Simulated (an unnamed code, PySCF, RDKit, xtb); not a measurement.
# CH4FOSi+: from the formula to a structure

Only the formula CH4FOSi+ is given (charge +1). Aim: find the structure of lowest free energy at 298.15 K, then its properties.

The funnel: GFN2-xTB relaxations, single points with a density functional, relaxations at r2SCAN-D4/def2-SVP, harmonic vibrations, and a last energy at a higher level. All values are calculated.

8 further runs of the same task are left out: 2 that didn't finish, 6 set aside as unsound or not needed.

## (1) Possible bonding patterns

A program enumerates the bonding patterns with one Lewis structure each (two rings at most, one unusual centre or charged pair), with their diastereomers. O–O, O–halogen and N–halogen bonds and N–N–N chains are not drawn. That gives 30 candidates.

c006 [OH2+][C@H](F)[SiH] (triplet); c019 O[C+](F)[SiH3]; c066 [OH2+]C(F)=[SiH2]; c074 [OH2+][Si]CF; c115 C=[Si]([OH2+])F; c135 O[SiH2][CH+]F; c141 O[SiH+]CF; c215 [OH2+]/C=[SiH]/F; c257 FCO[SiH2+]; c264 F[CH+]O[SiH3]; c265 [OH2+][C@H](F)[SiH]; c327 [OH2+]/[SiH]=C/F; c366 [OH2+]/C=[SiH]\F; c410 C[OH+][Si]F (triplet); c432 [OH2+][Si]CF (triplet); c434 O[CH+][SiH2]F; c442 [CH2+][Si@H](O)F; c522 F[C@@H]1[OH+][SiH2]1; c562 [CH2+]O[SiH2]F; c594 C[OH+][Si]F; c604 [OH2+]/[SiH]=C\F; c608 F[Si@@H]1C[OH+]1; c615 FC[OH+][SiH] (triplet); c742 O[C@H](F)[SiH2+]; c821 OC[SiH+]F; c854 CO[SiH+]F; c867 [OH2+]C[Si]F; c872 [OH2+]C[Si]F (triplet); c878 C[Si+](O)F; c953 FC[OH+][SiH].

Candidates are built by distance geometry, with a force field where one applies, in up to four conformers (letters a to d). 6 starts with atoms placed at random are added, to find patterns that the rules miss.

## (2) Cheap relaxation of all starts

All 53 starts are relaxed the same way. One of them, c006b (enumerated, embedded by distance geometry and MMFF94), in full:

Input file start.xyz:

```xyz
8
c006b
C     -0.965974    -0.557650     1.417581
F     -1.926795    -0.294920     1.040029
O     -0.323267     0.433135     1.487767
Si    -1.061954    -1.111460     3.735918
H     -0.603505     1.411975     1.982882
H     -0.264751     0.924010     0.562933
H     -0.514722    -1.427113     0.902637
H     -1.437102     0.264819     4.074814
```

Command:

```console
$ xtb start.xyz --gfn 2 --opt --chrg 1 --uhf 2
```

The log of the run, shortened:

```text
* xtb version 6.7.1
[...]
          :  # basis functions                  26          :
[...]
          :  # electrons                        24          :
[...]
          :  Hamiltonian                  GFN2-xTB          :
[...]
          :  net charge                          1          :
          :  unpaired electrons                  2          :
[...]
   *** convergence criteria satisfied after 13 iterations ***
[...]
   *** GEOMETRY OPTIMIZATION CONVERGED AFTER 51 ITERATIONS ***
[...]
   *** convergence criteria satisfied after 3 iterations ***
[...]
         ::                     SUMMARY                     ::
         :::::::::::::::::::::::::::::::::::::::::::::::::::::
         :: total energy             -14.136157794090 Eh    ::
         :: gradient norm              0.000690454551 Eh/a0 ::
         :: HOMO-LUMO gap              2.768462414232 eV    ::
         ::.................................................::
         :: SCC energy               -14.223209639161 Eh    ::
         :: -> isotropic ES            0.123101883818 Eh    ::
         :: -> anisotropic ES         -0.005509579971 Eh    ::
         :: -> anisotropic XC         -0.003903175519 Eh    ::
         :: -> dispersion             -0.002962346490 Eh    ::
         :: repulsion energy           0.087051845071 Eh    ::
         :: add. restraining           0.000000000000 Eh    ::
         :: total charge               1.000000000000 e     ::
         :::::::::::::::::::::::::::::::::::::::::::::::::::::
[...]
        13        1.0000           -0.5138928             -13.9837 (HOMO)
        14                         -0.4121537             -11.2153 (LUMO)
[...]
     #   Z          covCN         q      C6AA      α(0)
     1   6 C        2.589     0.036    27.212     8.530
     2   9 F        0.790    -0.108    10.332     3.797
     3   8 O        2.315    -0.413    21.045     6.196
     4  14 Si       2.513     0.508   175.197    29.005
     5   1 H        0.804     0.375     0.533     1.146
     6   1 H        0.804     0.375     0.533     1.147
     7   1 H        0.925     0.138     1.478     1.901
     8   1 H        0.921     0.090     1.882     2.146
[...]
     #   Z sym  total        # sym  WBO       # sym  WBO       # sym  WBO
 ---------------------------------------------------------------------------
     1   6 C    3.400 --     2 F    1.207     4 Si   1.133     7 H    0.948
     2   9 F    1.276 --     1 C    1.207
     3   8 O    2.278 --     6 H    0.842     5 H    0.835     4 Si   0.539
     4  14 Si   2.638 --     1 C    1.133     8 H    0.869     3 O    0.539
     5   1 H    0.859 --     3 O    0.835
     6   1 H    0.859 --     3 O    0.842
     7   1 H    0.981 --     1 C    0.948
     8   1 H    0.986 --     4 Si   0.869
 ---------------------------------------------------------------------------
[...]
molecular dipole:
                 x           y           z       tot (Debye)
 q only:       -0.524       0.386       4.104
   full:       -0.709       0.689       3.944      10.334
molecular quadrupole (traceless):
[...]
          | TOTAL ENERGY              -14.136157794090 Eh   |
          | GRADIENT NORM               0.000690454551 Eh/α |
          | HOMO-LUMO GAP               2.768462414232 eV   |
           -------------------------------------------------
[...]
```

## (3) Distinct minima at GFN2-xTB

52 of the 53 relaxations converged; 14 ended on a minimum already found. 38 distinct structures remain, the lowest 22 here:

```tsv
label	start	SMILES after	spin	energy (kcal/mol)	note
c878a	drawn	[CH3][Si]([OH])[F] ‡	singlet	0.0	
c442a	drawn	[CH3][Si]([OH])[F] ‡	singlet	1.2	bonds changed
c854a	drawn	[CH3][O][SiH][F] ‡	singlet	3.1	
c562a	drawn	[CH2+]O[SiH2]F	singlet	31.5	
c257b	drawn	FCO[SiH2+]	singlet	32.2	
c562b	drawn	[CH2+]O[SiH2]F	singlet	33.5	
c594a	drawn	C[OH+][Si]F	singlet	35.0	
c141a	drawn	[OH][SiH][CH2][F] ‡	singlet	41.8	
c556	random	O[SiH+]CF	singlet	42.2	
c141c	drawn	O[SiH+]CF	singlet	43.5	
c821a	drawn	F[Si@@H]1C[OH+]1	singlet	44.7	bonds changed
c608a	drawn	F[Si@@H]1C[OH+]1	singlet	45.5	
c821b	drawn	OC[SiH+]F	singlet	49.6	
c264a	drawn	F[CH+]O[SiH3]	singlet	59.7	
c434a	drawn	O[CH+][SiH2]F	singlet	60.3	
c115a	drawn	C=[Si]([OH2+])F	singlet	62.0	
c871	random	O[CH+][SiH2]F	singlet	62.7	
c264b	drawn	F[CH+]O[SiH3]	singlet	63.3	
c317	random	[CH3][OH].[F][Si] ‡	singlet	71.3	loosely bound
c867a	drawn	[OH2+]C[Si]F	singlet	77.4	
c215a	drawn	[OH2+]/C=[SiH]/F	singlet	78.5	
c522a	drawn	F[C@@H]1[OH+][SiH2]1	singlet	79.1
```

‡ marks the bonded skeleton alone, with all bonds drawn single: no Lewis structure was assigned that passes a check against the bond lengths.

GFN2-xTB has no spin polarisation, so it can't rank spin states and is rough for open shells.

## (4) Second filter: single points

A choice of the minima (the low ones first, few conformers of a pattern, up to a cap) and the lowest that fell apart get a single point at r2SCAN-D4/def2-SVP on the tight-binding geometry, and one at HF/STO-3G for comparison. The lowest singlets are also tried as triplets at the same geometry (label ending in t). The first, c878a:

Input file input.yaml:

```yaml
crystal:
  periodic: [false, false, false]
  atoms:
    - {symbol: C, position_ang: [0.299641, 0.072644, 2.160331]}
    - {symbol: F, position_ang: [-2.483207, 0.746429, 2.995798]}
    - {symbol: O, position_ang: [-2.327389, -0.744042, 0.863065]}
    - {symbol: Si, position_ang: [-1.541539, 0.005768, 1.978315]}
    - {symbol: H, position_ang: [0.783715, -0.798508, 1.711461]}
    - {symbol: H, position_ang: [0.582121, 0.121617, 3.217991]}
    - {symbol: H, position_ang: [0.717491, 0.959585, 1.674504]}
    - {symbol: H, position_ang: [-3.248393, -0.881943, 0.604857]}
basis:
  gaussian:
    orbitals: def2-SVP
total_charge: 1
magnetization:
  spin_polarized: false
hamiltonian:
  xc: r2scan
  dispersion: d4
scf:
  lower_state_search: off
output:
  orbitals: {seedname: orbitals}
```

Command:

```console
$ dft run input.yaml --threads 1 --pin off --max-ram 2610MiB --events-out events.jsonl --progress --plain --runs-dir runs
```

The log of the run, shortened:

```text
Warning: RAYON_NUM_THREADS=1 ignored (pool sized by the plan → 1); use --threads N
Functional definition: r2SCAN
  name "r2SCAN"
[...]
877 factors; their error is unknown
[...]
mean field -13727.83911621 eV, -504.4887824572 hartree, gradient 4.8e-6 eV, S^2 0.000000; 0 other end points of the search recorded, 0 dependent functions left out
reference -13727.83912419 eV, -504.4887827505 hartree; 20, 20 occupied and 60, 60 virtual orbitals, 877 factors
Total energy: -13727.86502704 eV, -504.4897346625 hartree
Checks for a lower state left out: stability, starts, cluster_reference, orbital_swaps, neighbouring_geometries, increment
```

It took 3.6 s on 1 thread of AMD EPYC (Zen 3), shared host; peak memory 0.11 GiB.

Relative energies in kcal/mol, each column from its lowest structure that stays in one piece:

```tsv
label	SMILES	spin	GFN2-xTB	HF/STO-3G	r2SCAN-D4/def2-SVP
c878a	[CH3][Si]([OH])[F] ‡	singlet	0.0	0.0	0.0
c442a	[CH3][Si]([OH])[F] ‡	singlet	1.2	2.5	2.6
c854a	[CH3][O][SiH][F] ‡	singlet	3.1	22.5	30.0
c562a	[CH2+]O[SiH2]F	singlet	31.5	17.4	34.9
c972	[C][O][SiH2][F].[H][H] ‡	singlet	100.0	77.9	97.1
c878at	[CH3][Si]([OH])[F] ‡	triplet	–	–	164.3
c854at	[CH3][O][SiH][F] ‡	triplet	–	–	166.8
```

‡ marks the bonded skeleton alone, with all bonds drawn single: no Lewis structure was assigned that passes a check against the bond lengths.

## (5) Third filter: density-functional geometries

3 candidates are relaxed at r2SCAN-D4/def2-SVP (chosen among the lowest in one piece). The first, c878a:

Input file input.yaml:

```yaml
crystal:
  periodic: [false, false, false]
  atoms:
    - symbol: C
      position_ang: [0.299641, 0.072644, 2.160331]
    - symbol: F
      position_ang: [-2.483207, 0.746429, 2.995798]
    - symbol: O
      position_ang: [-2.327389, -0.744042, 0.863065]
    - symbol: Si
      position_ang: [-1.541539, 0.005768, 1.978315]
    - symbol: H
      position_ang: [0.783715, -0.798508, 1.711461]
    - symbol: H
      position_ang: [0.582121, 0.121617, 3.217991]
    - symbol: H
      position_ang: [0.717491, 0.959585, 1.674504]
    - symbol: H
      position_ang: [-3.248393, -0.881943, 0.604857]
basis:
  gaussian: {orbitals: def2-SVP}
total_charge: 1
hamiltonian: {xc: {name: r2SCAN}, dispersion: d4}
scf: {lower_state_search: off}
relax: {f_tol: 0.003}
```

Command:

```console
$ dft run input.yaml --threads 1 --pin off --max-ram 2610MiB --events-out events.jsonl --progress --plain --runs-dir runs
```

The log of the run, shortened:

```text
Warning: RAYON_NUM_THREADS=1 ignored (pool sized by the plan → 1); use --threads N
[...]
Functional definition: r2SCAN
  name "r2SCAN"
[...]
877 factors; their error is unknown
[...]
mean field -13727.83911610 eV, -504.4887824533 hartree, gradient 2.5e-6 eV, S^2 0.000000; 0 other end points of the search recorded, 0 dependent functions left out
[...]
reference -13727.83912408 eV, -504.4887827466 hartree; 20, 20 occupied and 60, 60 virtual orbitals, 877 factors
relax step   1: F+E_penalty+E_count = -13727.86501895 eV  Δ(F+E_penalty+E_count) = +0.000e0 eV  max|allowed force component| = 1.036e0 eV/Å  Δτ_max = 0.0000 Å  (16 SCF iters, accepted)
[...]
relax step   6: F+E_penalty+E_count = -13727.95466782 eV  Δ(F+E_penalty+E_count) = -3.594e-3 eV  max|allowed force component| = 1.179e-1 eV/Å  Δτ_max = 0.0547 Å  (19 SCF iters, accepted)
[...]
Total energy: -13727.95677987 eV, -504.4931065169 hartree
Atom 0 at     0.267121     0.061622     2.150262 Å, force     0.000444    -0.000317     0.000892 eV/Å
Atom 1 at    -2.422329     1.024695     2.834203 Å, force     0.000767    -0.001174    -0.000457 eV/Å
Atom 2 at    -2.250679    -0.889247     0.933078 Å, force     0.000420     0.000101     0.000574 eV/Å
Atom 3 at    -1.524383     0.063229     1.964721 Å, force    -0.000693     0.001760    -0.000922 eV/Å
Atom 4 at     0.720466    -0.672994     1.467583 Å, force    -0.000233     0.000007    -0.000096 eV/Å
Atom 5 at     0.527168    -0.177768     3.196590 Å, force    -0.000122    -0.000094    -0.000262 eV/Å
Atom 6 at     0.658299     1.072373     1.937594 Å, force    -0.000783    -0.000305    -0.000087 eV/Å
Atom 7 at    -3.193223    -1.000361     0.722290 Å, force     0.000200     0.000022     0.000357 eV/Å
Dipole moment:     0.184361    -0.181240    -0.162513 e Å
Checks for a lower state left out: stability, starts, cluster_reference, orbital_swaps, neighbouring_geometries, increment
```

Run time: 1.8 min. Hardware: 1 thread of AMD EPYC (Zen 3), shared host; peak memory 0.15 GiB.

Energy change by step (eV): 0.0000, -0.0598, -0.0796, -0.0732, -0.0861, -0.0896, -0.0901, -0.0903, -0.0907, -0.0899, -0.0908, -0.0912, -0.0912, -0.0914, -0.0916, -0.0916, -0.0917, -0.0917, -0.0917, -0.0917, -0.0917, -0.0918.

After the run. Bond lengths: C1–Si4 1.801 Å, F2–Si4 1.577 Å, O3–Si4 1.581 Å, C1–H5 1.101 Å, C1–H6 1.104 Å, C1–H7 1.104 Å, O3–H8 0.972 Å. Angles: C1–Si4–F2 120.7°, C1–Si4–O3 121.6°, F2–Si4–O3 117.7°, Si4–C1–H5 110.3°, Si4–C1–H6 109.4°, Si4–C1–H7 109.4°, Si4–O3–H8 131.0°, H5–C1–H6 110.2°, H5–C1–H7 110.2°, H6–C1–H7 107.3°.

## (6) After refinement

```tsv
label	spin	r2SCAN-D4/def2-SVP (kcal/mol)	r2SCAN-D4/def2-SVP, relaxed (kcal/mol)	time
c878a	singlet	0.0	0.0	1.8 min
c442a	singlet	2.6	2.4	84 s
c854a	singlet	30.0	30.6	87 s
```

c878a: Bond lengths: C1–Si4 1.801 Å, F2–Si4 1.577 Å, O3–Si4 1.581 Å, C1–H5 1.101 Å, C1–H6 1.104 Å, C1–H7 1.104 Å, O3–H8 0.972 Å. Angles: C1–Si4–F2 120.7°, C1–Si4–O3 121.6°, F2–Si4–O3 117.7°, Si4–C1–H5 110.3°, Si4–C1–H6 109.4°, Si4–C1–H7 109.4°, Si4–O3–H8 131.0°, H5–C1–H6 110.2°, H5–C1–H7 110.2°, H6–C1–H7 107.3°.

c442a: Bond lengths: C1–Si4 1.807 Å, F2–Si4 1.572 Å, O3–Si4 1.579 Å, C1–H5 1.100 Å, C1–H6 1.105 Å, C1–H7 1.105 Å, O3–H8 0.970 Å. Angles: C1–Si4–F2 118.3°, C1–Si4–O3 130.4°, F2–Si4–O3 111.3°, Si4–C1–H5 112.2°, Si4–C1–H6 108.7°, Si4–C1–H7 108.7°, Si4–O3–H8 133.3°, H5–C1–H6 110.0°, H5–C1–H7 110.0°, H6–C1–H7 107.1°.

c854a: Bond lengths: C1–O3 1.455 Å, F2–Si4 1.573 Å, O3–Si4 1.557 Å, C1–H5 1.096 Å, C1–H6 1.096 Å, C1–H7 1.096 Å, Si4–H8 1.459 Å. Angles: C1–O3–Si4 147.9°, F2–Si4–O3 122.4°, O3–C1–H5 106.6°, O3–C1–H6 106.6°, O3–C1–H7 109.8°, F2–Si4–H8 117.7°, O3–Si4–H8 119.9°, H5–C1–H6 110.5°, H5–C1–H7 111.6°, H6–C1–H7 111.6°.

## (7) Harmonic analysis of the finalists

The lowest few in one piece go on as finalists. Harmonic vibrations at r2SCAN-D4/def2-SVP test each finalist and give the zero-point energy and the thermal terms. The first, c878a:

Input file input.yaml:

```yaml
crystal:
  periodic: [false, false, false]
  atoms:
    - {symbol: C, position_ang: [0.267121, 0.061622, 2.150262]}
    - {symbol: F, position_ang: [-2.422329, 1.024695, 2.834203]}
    - {symbol: O, position_ang: [-2.250679, -0.889247, 0.933078]}
    - {symbol: Si, position_ang: [-1.524383, 0.063229, 1.964721]}
    - {symbol: H, position_ang: [0.720466, -0.672994, 1.467583]}
    - {symbol: H, position_ang: [0.527168, -0.177768, 3.196590]}
    - {symbol: H, position_ang: [0.658299, 1.072373, 1.937594]}
    - {symbol: H, position_ang: [-3.193223, -1.000361, 0.722290]}
basis:
  gaussian: {orbitals: def2-SVP}
total_charge: 1
hamiltonian: {xc: {name: r2SCAN}, dispersion: d4}
scf: {lower_state_search: "off"}
phonons: {}
```

Command:

```console
$ dft run input.yaml --threads 1 --pin off --max-ram 2610MiB --events-out events.jsonl --progress --plain --runs-dir runs
```

The log of the run, shortened:

```text
Warning: RAYON_NUM_THREADS=1 ignored (pool sized by the plan → 1); use --threads N
Functional definition: r2SCAN
  name "r2SCAN"
[...]
877 factors; their error is unknown
[...]
mean field -13727.93075379 eV, -504.4921500760 hartree, gradient 3.4e-6 eV, S^2 0.000000; 0 other end points of the search recorded, 0 dependent functions left out
[...]
reference -13727.93076170 eV, -504.4921503670 hartree; 20, 20 occupied and 60, 60 virtual orbitals, 877 factors
[...]
877 factors; their error is unknown
mean field -13727.93063611 eV, -504.4921457514 hartree, gradient 1.4e-6 eV, S^2 0.000000; 0 other end points of the search recorded, 0 dependent functions left out
[...]
reference -13727.93064403 eV, -504.4921460424 hartree; 20, 20 occupied and 60, 60 virtual orbitals, 877 factors
[...]
877 factors; their error is unknown
[...]
Atom 1 at    -2.422329     1.024695     2.834203 Å, force     0.000570    -0.000927    -0.000101 eV/Å
Atom 2 at    -2.250679    -0.889247     0.933078 Å, force     0.000476    -0.000124     0.000527 eV/Å
Atom 3 at    -1.524383     0.063229     1.964721 Å, force    -0.000559     0.001795    -0.001246 eV/Å
Atom 4 at     0.720466    -0.672994     1.467583 Å, force    -0.000274     0.000032    -0.000095 eV/Å
Atom 5 at     0.527168    -0.177768     3.196590 Å, force    -0.000128    -0.000107    -0.000244 eV/Å
Atom 6 at     0.658299     1.072373     1.937594 Å, force    -0.000757    -0.000294    -0.000097 eV/Å
Atom 7 at    -3.193223    -1.000361     0.722290 Å, force     0.000217     0.000038     0.000351 eV/Å
Dipole moment:     0.184359    -0.181238    -0.162515 e Å
Vibrations: 53.56 217.39 266.39 296.07 499.13 623.35 704.05 775.04 807.36 1013.22 1134.91 1260.15 1382.29 1384.88 3031.46 3134.11 3176.30 3798.89 cm⁻¹, zero-point energy 1.460444 eV
Checks for a lower state left out: stability, starts, cluster_reference, orbital_swaps, neighbouring_geometries, increment
```

Wall time 3.1 min (1 thread of AMD EPYC (Zen 3), shared host); peak memory 0.14 GiB.

## (8) Thermal terms of the finalists

At 298.15 K and 1 atm, ideal gas, rigid rotor and harmonic oscillator:

```tsv
label	SMILES	spin	point group	lowest mode (cm⁻¹)	zero-point (kcal/mol)	G − E (kcal/mol)
c878a	C[Si+](O)F	singlet	Cs	54	33.7	15.3
c442a	C[Si+](O)F	singlet	Cs	48	33.5	15.0
c854a	[CH3][O][SiH][F] ‡	singlet	Cs	68	33.9	15.4
```

‡ marks the bonded skeleton alone, with all bonds drawn single: no Lewis structure was assigned that passes a check against the bond lengths.

## (9) Last filter: a higher level

Each finalist gets a single point at CCSD(T)/def2-TZVP.

c878a, CCSD(T)/def2-TZVP:

Changes to input.yaml since step 7:

```diff
@@ -12,6 +12,7 @@
 basis:
-  gaussian: {orbitals: def2-SVP}
+  gaussian:
+    orbitals: def2-TZVP
 total_charge: 1
-hamiltonian: {xc: {name: r2SCAN}, dispersion: d4}
-scf: {lower_state_search: "off"}
-phonons: {}
+correlation:
+  method: ccsd_t
+  frozen_orbitals: {F: 1, O: 1, H: 0, Si: 5, C: 1}
```

Command:

```console
$ dft run input.yaml --threads 1 --pin off --max-ram 2610MiB --events-out events.jsonl --progress --plain --runs-dir runs
```

The log of the run, shortened:

```text
Warning: RAYON_NUM_THREADS=1 ignored (pool sized by the plan → 1); use --threads N
Functional definition: HF
  name "HF"
[...]
1024 factors; integrals over basis functions are off by at most 1.4e-3 eV
[...]
mean field -13697.83703877 eV, -503.3862264473 hartree, gradient 4.1e-6 eV, S^2 0.000000; 0 other end points of the search recorded, 0 dependent functions left out
8 core orbitals not correlated: weight in the atoms' cores, before any rotation towards them, 1.000 or more for the frozen orbitals, at most 0.000 for the correlated occupied ones
reference -13697.83703877 eV, -503.3862264473 hartree; 12, 12 occupied and 134, 134 virtual orbitals, 1024 factors
second order -20.34236023 eV of doubles, -0.00000000 eV of singles
cycle   1  -20.37886089 eV  change   -3.7e-2 eV  update   9.7e-2
[...]
cycle  10  -20.91301940 eV  change    2.5e-6 eV  update   5.5e-6
perturbative correction -0.70890975 eV, -0.0260519529 hartree
Total energy: -13719.45896792 eV, -504.1808176878 hartree
```

It took 89 s on 1 thread of AMD EPYC (Zen 3), shared host; peak memory 1.1 GiB.

## (10) c442a at CCSD(T)/def2-TZVP

Input file input.yaml:

```yaml
crystal:
  periodic: [false, false, false]
  atoms:
    - {symbol: C, position_ang: [-0.358701, 0.922461, 1.945068]}
    - {symbol: F, position_ang: [-0.899637, -1.344222, 3.675342]}
    - {symbol: O, position_ang: [-1.970509, -1.620536, 1.320022]}
    - {symbol: Si, position_ang: [-1.104006, -0.692908, 2.259486]}
    - {symbol: H, position_ang: [-0.565297, 1.285436, 0.927424]}
    - {symbol: H, position_ang: [-0.745958, 1.642332, 2.688756]}
    - {symbol: H, position_ang: [0.732217, 0.846363, 2.104439]}
    - {symbol: H, position_ang: [-2.282480, -1.535871, 0.405531]}
basis:
  gaussian: {orbitals: def2-TZVP}
total_charge: 1
magnetization: {spin_polarized: false, initial_magnetization: 0}
correlation: {method: ccsd_t, frozen_orbitals: {F: 1, O: 1, H: 0, Si: 5, C: 1}}
```

Command:

```console
$ dft run input.yaml --threads 1 --pin off --max-ram 2610MiB --events-out events.jsonl --progress --plain --runs-dir runs
```

The log of the run, shortened:

```text
Warning: RAYON_NUM_THREADS=1 ignored (pool sized by the plan → 1); use --threads N
Functional definition: HF
  name "HF"
[...]
1023 factors; integrals over basis functions are off by at most 1.3e-3 eV
[...]
mean field -13697.75377104 eV, -503.3831664149 hartree, gradient 5.1e-7 eV, S^2 0.000000; 0 other end points of the search recorded, 0 dependent functions left out
8 core orbitals not correlated: weight in the atoms' cores, before any rotation towards them, 1.000 or more for the frozen orbitals, at most 0.000 for the correlated occupied ones
reference -13697.75377104 eV, -503.3831664149 hartree; 12, 12 occupied and 134, 134 virtual orbitals, 1023 factors
second order -20.33207894 eV of doubles, -0.00000000 eV of singles
cycle   1  -20.37312141 eV  change   -4.1e-2 eV  update   9.7e-2
[...]
cycle  10  -20.90641936 eV  change    4.8e-7 eV  update   6.1e-6
perturbative correction -0.70782617 eV, -0.0260121318 hartree
Total energy: -13719.36801657 eV, -504.1774752873 hartree
```

Wall time 97 s (1 thread of AMD EPYC (Zen 3), shared host); peak memory 1.1 GiB.

(Part 1 of 2 ends here.)
